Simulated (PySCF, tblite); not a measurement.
# C₅H₆BCl₃: geometry, infrared bands and NMR shifts

What infrared bands and NMR shifts should C₅H₆BCl₃ (`C=C1C[C@@H](B(Cl)Cl)[C@@H]1Cl`) show?

Computed with tblite 0.8.0 and PySCF 2.14.0, with density-fitted response routines of our own, on a single molecule in the gas phase. Atoms are numbered from 0 throughout.

**1. Starting geometry**

15 atoms, charge 0, multiplicity 1; geometry from: force field or distance geometry start.

Bonds of the start (Å): C0–C1 1.34, C1–C2 1.52, C2–C3 1.51, C3–B4 1.60, B4–Cl5 1.85, B4–Cl6 1.84, C3–C7 1.50, C7–Cl8 1.79, C7–C1 1.50, C0–H9 1.07, C0–H10 1.08, C2–H11 1.11, C2–H12 1.12, C3–H13 1.12, C7–H14 1.12.

**2. Geometry optimisation with GFN2-xTB**

What the job is given:

```
{"job": {"kind": "relax", "xc": "GFN2-xTB", "basis": "xTB"}, "charge": 0, "multiplicity": 1}
C      2.410700     0.603200     0.081700
C      1.147900     0.152400     0.050300
C      0.068000    -0.159500     1.074900
C     -0.921300    -0.605800     0.019900
B     -2.242800     0.291000    -0.088600
Cl    -2.140900     2.131900    -0.242700
Cl    -3.897900    -0.511400    -0.105000
C      0.154100    -0.303900    -0.981500
Cl     0.732200    -1.774000    -1.831900
H      2.950000     0.723100    -0.838900
H      2.867000     0.860100     1.025300
H      0.360200    -0.981800     1.756400
H     -0.245300     0.762000     1.637600
H     -1.147100    -1.698500     0.117300
H     -0.099200     0.519100    -1.696600
```

Launch:

```bash
$ OMP_NUM_THREADS=1 python probes_run.py task.json out
```

The driver reads the jobs from task.json and runs them one after another.

Log:

```text
step      E/eV     max force
  0    -779.59880    2.650
  1    -779.89398    1.624
  2    -780.03653    0.946
  3    -780.10902    0.829
  4    -780.14640    0.690
  5    -780.17276    0.357
  6    -780.18079    0.266
  7    -780.18962    0.242
  8    -780.19339    0.226
  9    -780.19611    0.112
 10    -780.19694    0.063
 11    -780.19733    0.054
 12    -780.19757    0.039
 13    -780.19777    0.033
 14    -780.19790    0.030
 15    -780.19803    0.032
 16    -780.19816    0.032
 17    -780.19829    0.034
 18    -780.19844    0.030
 19    -780.19861    0.039
 20    -780.19879    0.039
 21    -780.19897    0.031
 22    -780.19912    0.032
 23    -780.19927    0.036
 24    -780.19942    0.035
 25    -780.19956    0.034
 26    -780.19967    0.025
 27    -780.19974    0.024
 28    -780.19981    0.027
 29    -780.19988    0.026
 30    -780.19998    0.035
 31    -780.20012    0.043
 32    -780.20034    0.048
 33    -780.20065    0.058
 34    -780.20101    0.053
 35    -780.20137    0.054
 36    -780.20172    0.059
 37    -780.20219    0.072
 38    -780.20280    0.077
 39    -780.20340    0.068
 40    -780.20389    0.075
 41    -780.20436    0.064
 42    -780.20492    0.068
 43    -780.20561    0.078
 44    -780.20633    0.074
 45    -780.20697    0.069
 46    -780.20758    0.071
 47    -780.20834    0.069
 48    -780.20937    0.073
 49    -780.21024    0.067
 50    -780.20933    0.268
 51    -780.21170    0.070
 52    -780.21229    0.057
 53    -780.21326    0.057
 54    -780.21363    0.052
 55    -780.21396    0.045
 56    -780.21419    0.032
 57    -780.21440    0.026
 58    -780.21452    0.021
 59    -780.21460    0.024
 60    -780.21467    0.024
 61    -780.21476    0.021
 62    -780.21485    0.021
 63    -780.21493    0.026
 64    -780.21500    0.024
 65    -780.21506    0.018
 66    -780.21514    0.022
 67    -780.21524    0.026
 68    -780.21535    0.021
 69    -780.21541    0.016
 70    -780.21545    0.013
 71    -780.21547    0.012
 72    -780.21549    0.010
```

The steps of the relaxation: (not every step is listed)

| step | energy from step 0 (eV) | largest force (eV/Å) |
| --- | --- | --- |
| 0 | 0.0000 | 2.6496 |
| 1 | -0.2952 | 1.6240 |
| 2 | -0.4377 | 0.9456 |
| 3 | -0.5102 | 0.8295 |
| 4 | -0.5476 | 0.6903 |
| 5 | -0.5740 | 0.3568 |
| 6 | -0.5820 | 0.2662 |
| 7 | -0.5908 | 0.2424 |
| 8 | -0.5946 | 0.2264 |
| 13 | -0.5990 | 0.0331 |
| 18 | -0.5996 | 0.0297 |
| 23 | -0.6005 | 0.0364 |
| 28 | -0.6010 | 0.0270 |
| 33 | -0.6019 | 0.0582 |
| 38 | -0.6040 | 0.0765 |
| 43 | -0.6068 | 0.0777 |
| 48 | -0.6106 | 0.0728 |
| 53 | -0.6145 | 0.0571 |
| 58 | -0.6157 | 0.0214 |
| 63 | -0.6161 | 0.0258 |
| 67 | -0.6164 | 0.0260 |
| 68 | -0.6165 | 0.0206 |
| 69 | -0.6166 | 0.0164 |
| 70 | -0.6167 | 0.0134 |
| 71 | -0.6167 | 0.0119 |
| 72 | -0.6167 | 0.0095 |

Close pairs (by a distance rule), those that changed most:

| bond | before (Å) | after (Å) | change (Å) |
| --- | --- | --- | --- |
| B4–Cl5 | 1.850 | 1.719 | -0.131 |
| B4–Cl6 | 1.839 | 1.713 | -0.126 |
| C3–C7 | 1.500 | 1.554 | +0.053 |
| C2–C3 | 1.514 | 1.560 | +0.047 |
| C2–H12 | 1.124 | 1.089 | -0.035 |
| C3–H13 | 1.120 | 1.091 | -0.029 |
| C7–H14 | 1.119 | 1.091 | -0.028 |
| C0–C1 | 1.341 | 1.315 | -0.026 |

The next job starts from the end point, and lists it.

**3. Vibrational analysis with GFN2-xTB**

What the job is given:

```
{"job": {"kind": "ir", "xc": "GFN2-xTB", "basis": "xTB"}, "charge": 0, "multiplicity": 1}
C      2.449048     0.332965     0.131309
C      1.146783     0.151179     0.093032
C      0.059502     0.037558     1.126768
C     -0.896671    -0.515044     0.024842
B     -2.334472     0.142331    -0.108167
Cl    -2.475277     1.825594    -0.429621
Cl    -3.761009    -0.787595     0.081241
C      0.179961    -0.118441    -1.022646
Cl     0.633708    -1.396197    -2.169809
H      3.040024     0.327893    -0.768361
H      2.971941     0.483665     1.060109
H      0.255666    -0.639723     1.954674
H     -0.249252     1.004748     1.520929
H     -0.948371    -1.602276     0.098511
H     -0.075994     0.761331    -1.614723
```

Log:

```text
mode    cm-1     km/mol
  1       7.1      0.33
  2      40.1      0.33
  3      91.6      1.02
  4     131.3      2.62
  5     164.1      0.40
  6     209.4      3.01
  7     259.6      1.94
  8     330.9      1.70
  9     346.8      1.28
 10     452.0      4.96
 11     474.9      3.14
 12     532.8      4.24
 13     611.6      5.53
 14     688.8      6.41
 15     749.2     65.79
 16     801.8     35.09
 17     889.0     53.02
 18     903.2     18.57
 19     932.4      2.19
 20     952.8      5.56
 21     994.0     22.50
 22    1002.7     16.48
 23    1063.5     55.70
 24    1086.3     59.52
 25    1140.3     18.23
 26    1170.8     17.83
 27    1196.7      5.47
 28    1216.0      1.40
 29    1218.0      5.87
 30    1269.3     43.27
 31    1393.2      0.14
 32    1443.9      5.07
 33    1774.7     31.27
 34    2949.1      7.69
 35    2983.4      9.37
 36    2997.6     24.34
 37    3014.6     12.07
 38    3107.5      6.21
 39    3135.6     20.77
```

The strongest bands and the atoms that carry them (share of the mass-weighted mode):

| cm⁻¹ | km/mol | atoms |
| --- | --- | --- |
| 749 | 65.8 | B4 56 %, C7 11 % |
| 802 | 35.1 | C7 29 %, B4 22 %, H9 13 % |
| 889 | 53.0 | B4 22 %, H11 19 %, C2 16 % |
| 1064 | 55.7 | H11 21 %, B4 18 %, H13 17 %, C3 15 % |
| 1086 | 59.5 | C3 35 %, H12 26 %, C7 11 % |
| 1269 | 43.3 | H13 49 %, C3 26 % |
| 1775 | 31.3 | C1 60 %, C0 35 % |
| 2998 | 24.3 | H12 75 %, H13 12 % |

**4. Shielding tensors: PBE0/pcSseg-1**

The job, as its differences from that of step 3:

```diff
@@ -1,2 +1,2 @@
-{"job": {"kind": "ir", "xc": "GFN2-xTB", "basis": "xTB"}, "charge": 0, "multiplicity": 1}
+{"job": {"kind": "nmr", "xc": "PBE0", "basis": "pcSseg-1"}, "charge": 0, "multiplicity": 1}
 C      2.449048     0.332965     0.131309
```

With the program's defaults for keys left out, this is: GIAO PBE0/pcSseg-1 NMR shielding, non-relativistic, gas phase.

Log:

```text
coarse grid: 15112 points
cycle   1  E = -1598.7324813139  dE =  1.340e+00  |g| = 4.051e-01  |ddm| = 3.764e+00
cycle   2  E = -1598.7214556939  dE =  1.103e-02  |g| = 4.772e-01  |ddm| = 8.988e-01
cycle   3  E = -1598.7765557211  dE = -5.510e-02  |g| = 8.281e-02  |ddm| = 5.248e-01
cycle   4  E = -1598.7779450119  dE = -1.389e-03  |g| = 4.343e-02  |ddm| = 1.256e-01
cycle   5  E = -1598.7783877068  dE = -4.427e-04  |g| = 1.100e-02  |ddm| = 4.736e-02
cycle   6  E = -1598.7784160338  dE = -2.833e-05  |g| = 2.735e-03  |ddm| = 1.319e-02
cycle   7  E = -1598.7784176787  dE = -1.645e-06  |g| = 1.052e-03  |ddm| = 3.229e-03
final grid: 134720 points
cycle   8  E = -1598.8285294810  dE = -4.986e-05  |g| = 8.282e-03  |ddm| = 3.529e-02
cycle   9  E = -1598.8285209456  dE =  8.535e-06  |g| = 9.732e-03  |ddm| = 1.797e-02
cycle  10  E = -1598.8285450222  dE = -2.408e-05  |g| = 1.952e-03  |ddm| = 1.169e-02
cycle  11  E = -1598.8285457902  dE = -7.680e-07  |g| = 6.030e-04  |ddm| = 2.345e-03
cycle  12  E = -1598.8285458799  dE = -8.969e-08  |g| = 1.002e-04  |ddm| = 5.086e-04
cycle  13  E = -1598.8285458821  dE = -2.155e-09  |g| = 3.306e-05  |ddm| = 1.253e-04
cycle  14  E = -1598.8285458823  dE = -2.665e-10  |g| = 8.720e-06  |ddm| = 4.196e-05
converged SCF energy = -1598.8285458823

GIAO shielding tensors (ppm)
atom      isotropic    diamagn.    paramagn.     s11        s22        s33       span
  0 C       66.806     252.231    -185.425    -47.537     80.498    167.456    214.993
  1 C       30.273     261.555    -231.282    -79.506     33.432    136.892    216.398
  2 C      153.866     246.543     -92.678    143.999    150.191    167.406     23.407
  3 C      141.711     251.766    -110.055    117.664    135.917    171.552     53.888
  4 B       37.065     189.505    -152.440     -6.744     31.965     85.975     92.719
  5 Cl     701.192    1147.200    -446.008    406.312    749.157    948.106    541.795
  6 Cl     647.880    1145.962    -498.082    360.677    703.579    879.383    518.705
  7 C      123.389     245.491    -122.102     95.082    130.988    144.097     49.015
  8 Cl     736.444    1146.956    -410.512    532.168    632.047   1045.117    512.949
  9 H       25.915      29.783      -3.869     21.858     24.882     31.005      9.146
 10 H       26.151      29.691      -3.541     22.617     25.360     30.476      7.859
 11 H       28.772      29.842      -1.070     24.938     26.739     34.639      9.702
 12 H       29.075      29.755      -0.680     25.093     29.359     32.773      7.680
 13 H       29.004      31.208      -2.204     26.126     29.737     31.149      5.023
 14 H       26.826      29.825      -2.999     22.375     26.273     31.830      9.455
```

Wall time 68 s (1 thread of Arm Neoverse N1, shared host); peak memory 0.85 GiB.

Shifts follow as δ = σ(reference) − σ, with reference shieldings (ppm) from runs at the same level and on the same kind of geometry: 1H TMS 31.72, 13C TMS 186.9, 11B BF3·OEt2 100.1, 35Cl HCl 950. The references are single molecules in the gas phase. Atoms listed in one row are averaged.

| atoms | environment | σ (ppm) | δ (ppm) | δ scaled to CDCl3 |
| --- | --- | --- | --- | --- |
| C1 | fully substituted alkene carbon | 30.3 | 156.7 | 151.0 |
| C0 | terminal =CH2 carbon | 66.8 | 120.1 | 115.3 |
| C7 | allylic sp3 CH bonded to Cl | 123.4 | 63.5 | 60.1 |
| C3 | sp3 CH bonded to B | 141.7 | 45.2 | 42.2 |
| C2 | allylic sp3 CH2 | 153.9 | 33.1 | 30.4 |
| H9 | hydrogen on a terminal =CH2 carbon | 25.91 | 5.80 | 5.58 |
| H10 | hydrogen on a terminal =CH2 carbon | 26.15 | 5.57 | 5.35 |
| H14 | hydrogen on an allylic sp3 CH bonded to Cl | 26.83 | 4.89 | 4.72 |
| H11 | hydrogen on an allylic sp3 CH2 | 28.77 | 2.94 | 2.88 |
| H13 | hydrogen on an sp3 CH bonded to B | 29.00 | 2.71 | 2.66 |
| H12 | hydrogen on an allylic sp3 CH2 | 29.07 | 2.64 | 2.60 |
| B4 | boron bonded to C, 2 Cl | 37.1 | 63.0 | – |
| Cl5, Cl6 | chlorine bonded to B | 675 | 275 | – |
| Cl8 | chlorine bonded to C | 736 | 213 | – |

The scaled column applies a straight-line fit of computed shieldings to shifts measured in CDCl3, with any fitted terms for Cl, Br or S neighbours (root-mean-square error 0.16 ppm for H, 1.9 ppm for C).

Charges from the same density, by scheme (e):

| atoms | Mulliken | IAO | Hirshfeld | ESP fit |
| --- | --- | --- | --- | --- |
| C0 | -0.03 | -0.32 | -0.10 | -0.52 |
| C1 | -0.32 | 0.02 | 0.00 | 0.11 |
| C2 | -0.06 | -0.26 | -0.07 | -0.15 |
| C3 | -0.38 | -0.27 | -0.11 | 0.10 |
| B4 | 0.51 | 0.14 | 0.17 | 0.10 |
| Cl5, Cl6 | -0.16 | -0.03 | -0.04 | -0.08 |
| C7 | -0.15 | -0.10 | 0.00 | -0.12 |
| Cl8 | -0.10 | -0.10 | -0.07 | -0.14 |

Mayer bond orders: C0–C1 2.04, C1–C2 1.02, C2–C3 1.01, C3–B4 0.94, B4–Cl5 1.18, B4–Cl6 1.20, C3–C7 0.94, C7–Cl8 1.04, C7–C1 0.95.

Ring of atoms C1, C2, C3, C7: NICS(0) 0.8, NICS(1) -1.4, NICS(1)zz 1.6 ppm (means of both faces).

**5. What came out**

```
                                                                quantity                                   value
                               strongest single infrared mode (GFN2-xTB)                     749 cm⁻¹, 66 km/mol
                                            zero-point energy (GFN2-xTB)                           62.5 kcal/mol
                                  13C shifts against TMS (PBE0/pcSseg-1)      156.7, 120.1, 63.5, 45.2, 33.1 ppm
                                   1H shifts against TMS (PBE0/pcSseg-1)  5.80, 5.57, 4.89, 2.94, 2.71, 2.64 ppm
                             11B shifts against BF3·OEt2 (PBE0/pcSseg-1)                                63.0 ppm
35Cl shifts against HCl (PBE0/pcSseg-1, means over atoms taken as alike)                            275, 213 ppm
```

The optimisation took 72 steps and gained 0.617 eV; among the close pairs (by a distance rule), B4–Cl5 changed most, from 1.850 to 1.719 Å. All 39 modes are real, so the xTB geometry is a minimum. The strongest single mode, at 749 cm⁻¹, moves mainly B4. GFN2-xTB is a fitted tight-binding method: band positions and strengths are rough. Its intensities can rank the bands wrongly. The most deshielded carbon is C1 (fully substituted alkene carbon), at 156.7 ppm: as expected for a trigonal carbon in a double bond.
